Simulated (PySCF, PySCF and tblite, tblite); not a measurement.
**C₆H₁₃N: conformers and averaged spectra**

Which conformers does C₆H₁₃N (`NC1CCCCC1`) populate, and what do their averaged NMR parameters look like?

Programs: PySCF 2.14.0 with density-fitted response routines of our own, and tblite 0.8.0. All values are computed, except where a source is named. Atoms count from 0 throughout.

## 1. The molecule as given

20 atoms, charge 0, multiplicity 1; geometry from: MMFF94s geometry.

Bonds of the start (Å): C1–C2 1.52, C1–C6 1.53, C1–H9 1.11, C2–C3 1.54, C2–H10 1.10, C2–H11 1.09, C3–C4 1.52, C3–H12 1.12, C3–H13 1.09, C4–C5 1.52, C4–H14 1.10, C4–H15 1.09, C5–C6 1.53, C5–H16 1.10, C5–H17 1.09, C6–H18 1.09, C6–H19 1.11, N0–C1 1.47, N0–H7 1.03, N0–H8 1.02.

## 2. GFN2-xTB relaxation, conformer 1

Job settings and geometry (Å):

```
{"job": {"xc": "GFN2-xTB", "basis": "xTB", "kind": "relax"}, "charge": 0, "multiplicity": 1}
N      2.434800    -0.681800     0.113600
C      1.008000    -0.440700     0.399300
C      0.150300    -1.254700    -0.557300
C     -1.345800    -0.982200    -0.329800
C     -1.673200     0.497900    -0.378100
C     -0.804900     1.309100     0.566700
C      0.687600     1.054400     0.327700
H      3.009100    -0.111600     0.743300
H      2.644800    -0.361600    -0.828300
H      0.815500    -0.798400     1.434400
H      0.383700    -0.991500    -1.600200
H      0.337800    -2.326800    -0.445700
H     -1.636200    -1.382800     0.671600
H     -1.934700    -1.530600    -1.069900
H     -2.732300     0.664500    -0.140100
H     -1.525900     0.862400    -1.398200
H     -1.052800     1.053900     1.607800
H     -1.013700     2.372200     0.446200
H      0.965300     1.452100    -0.647400
H      1.277800     1.607000     1.081300
```

Started as:

```console
OMP_NUM_THREADS=1 python ens_run.py task.json out
```

This one command runs the whole study; its stages follow in the order run.

What it wrote:

```text
step      E/eV     max force
  0    -609.69868    1.014
  1    -609.73196    0.223
  2    -609.73657    0.177
  3    -609.74230    0.190
  4    -609.74603    0.147
  5    -609.74868    0.122
  6    -609.75072    0.114
  7    -609.75298    0.132
  8    -609.75486    0.104
  9    -609.75639    0.105
 10    -609.75798    0.098
 11    -609.76010    0.124
 12    -609.76237    0.135
 13    -609.76387    0.082
 14    -609.76457    0.058
 15    -609.76503    0.054
 16    -609.76546    0.051
 17    -609.76579    0.040
 18    -609.76601    0.033
 19    -609.76601    0.033
 20    -609.76610    0.029
 21    -609.76634    0.022
 22    -609.76639    0.023
 23    -609.76666    0.024
 24    -609.76679    0.029
 25    -609.76692    0.028
 26    -609.76700    0.021
 27    -609.76709    0.016
 28    -609.76715    0.017
 29    -609.76719    0.014
 30    -609.76723    0.014
 31    -609.76727    0.014
 32    -609.76730    0.013
 33    -609.76733    0.014
 34    -609.76736    0.012
 35    -609.76740    0.017
 36    -609.76745    0.021
 37    -609.76749    0.017
 38    -609.76753    0.013
 39    -609.76755    0.011
 40    -609.76757    0.008
 41    -609.76758    0.009
 42    -609.76759    0.007
 43    -609.76760    0.007
 44    -609.76761    0.008
 45    -609.76762    0.009
 46    -609.76764    0.011
 47    -609.76766    0.010
 48    -609.76768    0.011
 49    -609.76769    0.010
 50    -609.76771    0.009
 51    -609.76772    0.008
 52    -609.76773    0.006
 53    -609.76773    0.005
 54    -609.76774    0.005
 55    -609.76774    0.005
 56    -609.76775    0.005
 57    -609.76775    0.004
```

The energy fell by 0.069 eV, and the atoms moved 0.06 Å (root mean square).

**GFN2-xTB relaxation, conformer 2**

Job settings and geometry (Å):

```
{"job": {"xc": "GFN2-xTB", "basis": "xTB", "kind": "relax"}, "charge": 0, "multiplicity": 1}
N     -2.391000    -0.382200    -0.586700
C     -1.136300    -0.092200     0.074100
C     -0.458600     1.125700    -0.549500
C      0.897000     1.417700     0.063500
C      1.807600     0.185800     0.014800
C      1.144200    -1.040700     0.626900
C     -0.215400    -1.320500     0.001500
H     -3.018400     0.424600    -0.484700
H     -2.857000    -1.167200    -0.127400
H     -1.345200     0.120600     1.143100
H     -0.344800     0.971400    -1.634200
H     -1.111400     2.009000    -0.430700
H      0.759700     1.712800     1.128500
H      1.377400     2.250800    -0.447300
H      2.747600     0.410500     0.526200
H      2.056700    -0.023700    -1.027000
H      1.032200    -0.880000     1.712100
H      1.799200    -1.917700     0.502900
H     -0.075800    -1.620900    -1.035600
H     -0.672800    -2.173200     0.526600
```

What it wrote:

```text
step      E/eV     max force
  0    -609.65562    0.951
  1    -609.68624    0.368
  2    -609.69135    0.311
  3    -609.70316    0.187
  4    -609.70749    0.214
  5    -609.71309    0.168
  6    -609.71578    0.099
  7    -609.71774    0.104
  8    -609.71890    0.089
  9    -609.71977    0.056
 10    -609.72043    0.050
 11    -609.72107    0.054
 12    -609.72171    0.060
 13    -609.72230    0.055
 14    -609.72273    0.041
 15    -609.72305    0.035
 16    -609.72305    0.035
 17    -609.72320    0.030
 18    -609.72357    0.027
 19    -609.72369    0.028
 20    -609.72392    0.030
 21    -609.72402    0.025
 22    -609.72414    0.021
 23    -609.72426    0.026
 24    -609.72438    0.031
 25    -609.72447    0.027
 26    -609.72458    0.025
 27    -609.72468    0.023
 28    -609.72477    0.019
 29    -609.72483    0.019
 30    -609.72488    0.018
 31    -609.72494    0.019
 32    -609.72500    0.022
 33    -609.72505    0.015
 34    -609.72507    0.009
 35    -609.72508    0.007
 36    -609.72509    0.005
 37    -609.72510    0.005
 38    -609.72510    0.006
 39    -609.72511    0.008
 40    -609.72511    0.007
 41    -609.72512    0.006
 42    -609.72513    0.009
 43    -609.72514    0.010
 44    -609.72515    0.011
 45    -609.72517    0.009
 46    -609.72518    0.008
 47    -609.72519    0.008
 48    -609.72519    0.009
 49    -609.72520    0.006
 50    -609.72521    0.005
 51    -609.72521    0.005
 52    -609.72521    0.005
 53    -609.72522    0.004
```

Relaxing gained 0.070 eV and moved the atoms by 0.05 Å on average (rms).

## 3. GFN2-xTB relaxation, conformer 3

Job settings and geometry (Å):

```
{"job": {"xc": "GFN2-xTB", "basis": "xTB", "kind": "relax"}, "charge": 0, "multiplicity": 1}
N      1.974300     0.405500     0.714100
C      1.216200     0.132600    -0.525100
C      0.212900     1.239900    -0.789200
C     -0.987700     1.232800     0.158200
C     -1.659100    -0.146600     0.212200
C     -0.668200    -1.260200     0.513600
C      0.525600    -1.235600    -0.449500
H      2.623400    -0.348800     0.904200
H      1.339500     0.434000     1.514800
H      1.943800     0.108500    -1.331400
H      0.689200     2.223300    -0.754000
H     -0.174400     1.126000    -1.816700
H     -1.722500     1.982300    -0.134500
H     -0.656300     1.502000     1.173100
H     -2.135200    -0.334400    -0.762600
H     -2.459800    -0.142400     0.966900
H     -1.168200    -2.226300     0.452800
H     -0.312400    -1.165800     1.549800
H      1.240500    -2.016400    -0.155500
H      0.173000    -1.499800    -1.444100
```

What it wrote:

```text
step      E/eV     max force
  0    -609.64174    1.263
  1    -609.67794    0.221
  2    -609.68363    0.181
  3    -609.69008    0.180
  4    -609.69367    0.148
  5    -609.69698    0.114
  6    -609.69874    0.094
  7    -609.70023    0.107
  8    -609.70157    0.078
  9    -609.70295    0.107
 10    -609.70426    0.109
 11    -609.70561    0.105
 12    -609.70704    0.116
 13    -609.70835    0.081
 14    -609.70918    0.077
 15    -609.70958    0.050
 16    -609.70980    0.036
 17    -609.70980    0.036
 18    -609.70990    0.033
 19    -609.71011    0.025
 20    -609.71020    0.025
 21    -609.71039    0.023
 22    -609.71048    0.025
 23    -609.71057    0.028
 24    -609.71066    0.026
 25    -609.71074    0.019
 26    -609.71081    0.017
 27    -609.71087    0.020
 28    -609.71093    0.018
 29    -609.71099    0.015
 30    -609.71103    0.016
 31    -609.71106    0.017
 32    -609.71110    0.015
 33    -609.71114    0.019
 34    -609.71118    0.015
 35    -609.71122    0.012
 36    -609.71125    0.011
 37    -609.71127    0.009
 38    -609.71128    0.009
 39    -609.71130    0.008
 40    -609.71131    0.010
 41    -609.71133    0.008
 42    -609.71134    0.006
 43    -609.71135    0.006
 44    -609.71135    0.005
 45    -609.71136    0.006
 46    -609.71137    0.008
 47    -609.71138    0.008
 48    -609.71139    0.009
 49    -609.71140    0.009
 50    -609.71141    0.008
 51    -609.71142    0.006
 52    -609.71142    0.006
 53    -609.71142    0.005
 54    -609.71143    0.005
 55    -609.71143    0.004
 56    -609.71143    0.004
```

The energy fell by 0.070 eV, and the atoms moved 0.05 Å (root mean square).

GFN2-xTB relaxation, conformer 4:

Job settings and geometry (Å):

```
{"job": {"xc": "GFN2-xTB", "basis": "xTB", "kind": "relax"}, "charge": 0, "multiplicity": 1}
N      1.689600    -0.374100     1.122300
C      1.231700    -0.040200    -0.243300
C      0.520300     1.303800    -0.240500
C     -0.842500     1.267800     0.459200
C     -1.731400     0.148900    -0.080500
C     -1.035200    -1.206200    -0.066600
C      0.323800    -1.149700    -0.778100
H      2.331600     0.350100     1.458700
H      2.208800    -1.249300     1.112500
H      2.121200     0.023800    -0.867400
H      1.135600     2.081100     0.210900
H      0.347800     1.611100    -1.284100
H     -1.353200     2.227100     0.364500
H     -0.688500     1.106100     1.540600
H     -2.015600     0.403300    -1.117600
H     -2.661700     0.097800     0.503600
H     -1.666600    -1.951700    -0.543700
H     -0.895500    -1.535200     0.974800
H      0.816100    -2.126300    -0.689700
H      0.158500    -0.977400    -1.838800
```

What it wrote:

```text
step      E/eV     max force
  0    -609.60472    1.058
  1    -609.64356    0.395
  2    -609.65194    0.275
  3    -609.66025    0.241
  4    -609.66568    0.234
  5    -609.67149    0.214
  6    -609.67491    0.176
  7    -609.67719    0.105
  8    -609.67895    0.114
  9    -609.68107    0.160
 10    -609.68390    0.236
 11    -609.68772    0.255
 12    -609.69195    0.207
 13    -609.69561    0.137
 14    -609.69828    0.149
 15    -609.70003    0.124
 16    -609.70122    0.078
 17    -609.70211    0.058
 18    -609.70267    0.061
 19    -609.70302    0.048
 20    -609.70326    0.035
 21    -609.70326    0.035
 22    -609.70336    0.023
 23    -609.70351    0.020
 24    -609.70357    0.022
 25    -609.70372    0.021
 26    -609.70381    0.020
 27    -609.70393    0.020
 28    -609.70403    0.021
 29    -609.70413    0.018
 30    -609.70421    0.021
 31    -609.70428    0.021
 32    -609.70435    0.018
 33    -609.70441    0.016
 34    -609.70446    0.018
 35    -609.70451    0.020
 36    -609.70455    0.019
 37    -609.70460    0.013
 38    -609.70464    0.020
 39    -609.70468    0.024
 40    -609.70473    0.021
 41    -609.70478    0.019
 42    -609.70484    0.016
 43    -609.70488    0.014
 44    -609.70491    0.016
 45    -609.70495    0.014
 46    -609.70497    0.013
 47    -609.70499    0.011
 48    -609.70501    0.009
 49    -609.70502    0.007
 50    -609.70502    0.005
 51    -609.70502    0.004
 52    -609.70503    0.005
 53    -609.70503    0.004
```

The energy fell by 0.100 eV, and the atoms moved 0.09 Å (root mean square).

## 4. DFT optimisation, start 1: PBE0-D3(BJ)/def2-SVP

Job settings and geometry (Å):

```
{"job": {"kind": "geom", "xc": "PBE0", "basis": "def2-SVP", "d3": "d3bj", "grid": 1, "maxiter": 40}, "charge": 0, "multiplicity": 1}
N      2.414116    -0.720459     0.143105
C      1.013151    -0.421268     0.399361
C      0.160543    -1.621568    -0.012239
C     -1.311352    -1.378797     0.305205
C     -1.810986    -0.122433    -0.401926
C     -0.969183     1.084032     0.001757
C      0.502887     0.839751    -0.315018
H      3.007962    -0.211922     0.789754
H      2.664478    -0.429126    -0.796851
H      0.918055    -0.274574     1.482693
H      0.279687    -1.789285    -1.085794
H      0.523661    -2.509220     0.507121
H     -1.434691    -1.260146     1.384083
H     -1.903271    -2.241838    -0.006372
H     -2.858999     0.055367    -0.151771
H     -1.744671    -0.264846    -1.483251
H     -1.082203     1.261038     1.073968
H     -1.318321     1.976103    -0.523110
H      0.627694     0.712225    -1.394652
H      1.099039     1.704177    -0.008234
```

What it wrote:

```text
step      E/eV     max force
  0     -7909.90265   0.8837
  1     -7909.96474   0.5521
  2     -7909.94865   0.6138
  3     -7909.97846   0.5651
  4     -7909.97597   0.4367
  5     -7909.98450   0.4105
  6     -7909.98992   0.2521
  7     -7909.99418   0.2025
  8     -7909.99878   0.0372
  9     -7909.99792   0.3371
 10     -7909.99994   0.0589
 11     -7910.00013   0.0400
 12     -7910.00014   0.0671
 13     -7910.00017   0.0182
```

It took 2.5 min on 1 thread of Intel Xeon Platinum 8559C, shared host; peak memory 0.68 GiB.

Relaxing gained 0.098 eV and moved the atoms by 0.14 Å on average (rms).

## 5. DFT optimisation, start 2: PBE0-D3(BJ)/def2-SVP

Job settings and geometry (Å):

```
{"job": {"kind": "geom", "xc": "PBE0", "basis": "def2-SVP", "d3": "d3bj", "grid": 1, "maxiter": 40}, "charge": 0, "multiplicity": 1}
N     -2.374571    -0.378313    -0.589803
C     -1.129775    -0.090373     0.111091
C     -0.460431     1.119306    -0.542845
C      0.896643     1.403550     0.092086
C      1.804587     0.182800    -0.015395
C      1.146386    -1.023782     0.645717
C     -0.210589    -1.308558     0.010840
H     -3.004121     0.415185    -0.533045
H     -2.840444    -1.175827    -0.170168
H     -1.292598     0.137380     1.183393
H     -0.340080     0.909673    -1.606896
H     -1.109284     1.993168    -0.445196
H      0.757483     1.658013     1.145913
H      1.361184     2.260651    -0.399805
H      2.765697     0.390150     0.459930
H      1.990268    -0.038277    -1.068526
H      1.012689    -0.822692     1.711717
H      1.789470    -1.901009     0.549505
H     -0.086226    -1.557136    -1.044332
H     -0.681435    -2.163229     0.502782
```

What it wrote:

```text
step      E/eV     max force
  0     -7909.95620   0.8032
  1     -7909.99854   0.1666
  2     -7909.99980   0.0065
```

Run time: 29 s. Hardware: 1 thread of Intel Xeon Platinum 8559C, shared host; peak memory 0.68 GiB.

The energy fell by 0.044 eV, and the atoms moved 0.03 Å (root mean square).

## 6. DFT optimisation, start 3: PBE0-D3(BJ)/def2-SVP

Job settings and geometry (Å):

```
{"job": {"kind": "geom", "xc": "PBE0", "basis": "def2-SVP", "d3": "d3bj", "grid": 1, "maxiter": 40}, "charge": 0, "multiplicity": 1}
N      1.967290     0.433589     0.702808
C      1.209681     0.114199    -0.497172
C      0.745979     1.406787    -1.176928
C     -0.390790     2.087881    -0.418452
C     -1.564940     1.132615    -0.228291
C     -1.111570    -0.123902     0.507872
C      0.006087    -0.818664    -0.265222
H      2.652015    -0.291491     0.887961
H      1.350375     0.485050     1.505707
H      1.913788    -0.395405    -1.169002
H      1.598342     2.082888    -1.253933
H      0.407434     1.165614    -2.186652
H     -0.715839     2.971044    -0.972532
H     -0.034266     2.427790     0.556135
H     -1.965736     0.852178    -1.205297
H     -2.362123     1.626594     0.331818
H     -1.952341    -0.810310     0.631536
H     -0.761680     0.146588     1.507853
H      0.336299    -1.710633     0.275233
H     -0.376738    -1.141445    -1.235860
```

What it wrote:

```text
step      E/eV     max force
  0     -7909.86850   0.7220
  1     -7909.92187   0.5104
  2     -7909.90265   0.5499
  3     -7909.93013   0.4852
  4     -7909.92647   0.5339
  5     -7909.93593   0.3102
  6     -7909.94090   0.1843
  7     -7909.94550   0.2142
  8     -7909.94872   0.2124
  9     -7909.94777   0.4182
 10     -7909.94986   0.1636
 11     -7909.95002   0.2360
 12     -7909.95089   0.0311
 13     -7909.95105   0.0369
 14     -7909.95116   0.0206
```

It took 2.7 min on 1 thread of Intel Xeon Platinum 8559C, shared host; peak memory 0.7 GiB.

Relaxing gained 0.083 eV and moved the atoms by 0.15 Å on average (rms).

## 7. DFT optimisation, start 4: PBE0-D3(BJ)/def2-SVP

Job settings and geometry (Å):

```
{"job": {"kind": "geom", "xc": "PBE0", "basis": "def2-SVP", "d3": "d3bj", "grid": 1, "maxiter": 40}, "charge": 0, "multiplicity": 1}
N      1.581630    -0.364749     1.129493
C      1.229958    -0.040670    -0.246864
C      0.504592     1.307520    -0.282235
C     -0.810400     1.237197     0.487022
C     -1.709430     0.152197    -0.095024
C     -0.996888    -1.194394    -0.037786
C      0.317248    -1.134102    -0.809391
H      2.193569     0.347403     1.513018
H      2.071213    -1.252191     1.167664
H      2.126375     0.030812    -0.896724
H      1.147224     2.079342     0.148443
H      0.311224     1.574510    -1.323533
H     -1.312692     2.206216     0.448463
H     -0.593428     1.000807     1.529157
H     -1.952446     0.394910    -1.132907
H     -2.645146     0.102887     0.465704
H     -1.633714    -1.977831    -0.454256
H     -0.780482    -1.440491     1.002250
H      0.826454    -2.099393    -0.753500
H      0.119991    -0.919301    -1.862029
```

What it wrote:

```text
step      E/eV     max force
  0     -7909.94186   0.6947
  1     -7909.98427   0.1695
  2     -7909.98658   0.0262
  3     -7909.98659   0.0063
```

Wall time 43 s (1 thread of Intel Xeon Platinum 8559C, shared host); peak memory 0.69 GiB.

Gain 0.045 eV; displacement 0.04 Å root mean square.

## 8. Shieldings, conformer 1: WP04/pcSseg-1 in chloroform

Job settings and geometry (Å):

```
{"job": {"xc": "WP04", "basis": "pcSseg-1", "solvent": "chloroform", "kind": "nmr", "pop": true}, "charge": 0, "multiplicity": 1}
N      2.427493    -0.708133     0.197233
C      1.024745    -0.419192     0.432841
C      0.175381    -1.616584     0.016884
C     -1.310479    -1.387734     0.269756
C     -1.806614    -0.113398    -0.405891
C     -0.973643     1.093861     0.011995
C      0.510808     0.856179    -0.244476
H      3.001753     0.083297     0.484089
H      2.587572    -0.817678    -0.804660
H      0.899384    -0.290459     1.525481
H      0.338738    -1.800146    -1.062675
H      0.539604    -2.512461     0.543062
H     -1.484267    -1.311398     1.358438
H     -1.892938    -2.257674    -0.074006
H     -2.871154     0.055066    -0.175651
H     -1.741299    -0.235557    -1.502486
H     -1.128507     1.285539     1.089464
H     -1.314524     2.000499    -0.513652
H      0.688207     0.762621    -1.333042
H      1.107336     1.720563     0.095128
```

What it wrote:

```text
coarse grid: 15640 points
cycle   1  E = -298.4641177964  dE =  5.200e-01  |g| = 7.900e-01  |ddm| = 3.932e+00
cycle   2  E = -298.3467860740  dE =  1.173e-01  |g| = 1.049e+00  |ddm| = 1.600e+00
cycle   3  E = -298.6204293827  dE = -2.736e-01  |g| = 6.005e-02  |ddm| = 9.853e-01
cycle   4  E = -298.6211549738  dE = -7.256e-04  |g| = 1.566e-02  |ddm| = 7.269e-02
cycle   5  E = -298.6211932825  dE = -3.831e-05  |g| = 9.032e-03  |ddm| = 1.780e-02
cycle   6  E = -298.6212119925  dE = -1.871e-05  |g| = 7.733e-04  |ddm| = 6.808e-03
cycle   7  E = -298.6212121277  dE = -1.352e-07  |g| = 1.620e-04  |ddm| = 7.966e-04
final grid: 148080 points
cycle   8  E = -298.6859738940  dE = -8.672e-05  |g| = 9.759e-03  |ddm| = 4.505e-02
cycle   9  E = -298.6859553097  dE =  1.858e-05  |g| = 1.308e-02  |ddm| = 1.950e-02
cycle  10  E = -298.6859981915  dE = -4.288e-05  |g| = 5.325e-04  |ddm| = 1.117e-02
cycle  11  E = -298.6859982499  dE = -5.834e-08  |g| = 1.534e-04  |ddm| = 7.477e-04
cycle  12  E = -298.6859982529  dE = -3.054e-09  |g| = 9.712e-05  |ddm| = 1.694e-04
cycle  13  E = -298.6859982548  dE = -1.931e-09  |g| = 8.794e-06  |ddm| = 6.879e-05
cycle  14  E = -298.6859982549  dE = -1.376e-11  |g| = 3.777e-06  |ddm| = 1.020e-05
converged SCF energy = -298.6859982549

GIAO shielding tensors (ppm)
atom      isotropic    diamagn.    paramagn.     s11        s22        s33       span
  0 N      197.710     317.381    -119.671    164.997    195.762    232.372     67.375
  1 C      117.870     247.820    -129.950    102.487    113.747    137.376     34.889
  2 C      135.062     249.215    -114.153    126.653    130.055    148.476     21.823
  3 C      142.843     248.808    -105.965    138.406    141.180    148.942     10.536
  4 C      143.398     249.267    -105.869    139.377    144.643    146.175      6.798
  5 C      143.346     249.790    -106.444    138.082    141.313    150.645     12.563
  6 C      129.729     251.134    -121.405    116.932    123.856    148.399     31.466
  7 H       30.701      31.124      -0.422     24.367     27.711     40.027     15.660
  8 H       31.251      32.252      -1.001     25.440     29.508     38.805     13.365
  9 H       29.492      33.196      -3.704     25.871     29.799     32.805      6.934
 10 H       30.773      32.622      -1.848     27.542     30.107     34.671      7.129
 11 H       29.918      29.807       0.112     25.624     28.905     35.227      9.603
 12 H       30.380      31.244      -0.865     26.872     28.522     35.745      8.873
 13 H       30.047      28.456       1.591     25.402     28.113     36.627     11.225
 14 H       30.197      28.817       1.380     25.879     28.064     36.648     10.768
 15 H       30.580      31.638      -1.057     27.396     28.423     35.923      8.527
 16 H       30.418      32.323      -1.905     26.941     28.614     35.700      8.759
 17 H       30.115      30.246      -0.131     25.468     28.199     36.678     11.210
 18 H       30.765      33.959      -3.193     27.785     30.047     34.464      6.679
 19 H       30.063      32.556      -2.494     25.998     29.341     34.850      8.852
```

Wall time 30 s (1 thread of Intel Xeon Platinum 8559C, shared host); peak memory 1.1 GiB.

In short: HOMO -7.84 eV, LUMO 0.09 eV; dipole 1.58 D.

[end of part 1 of 4]
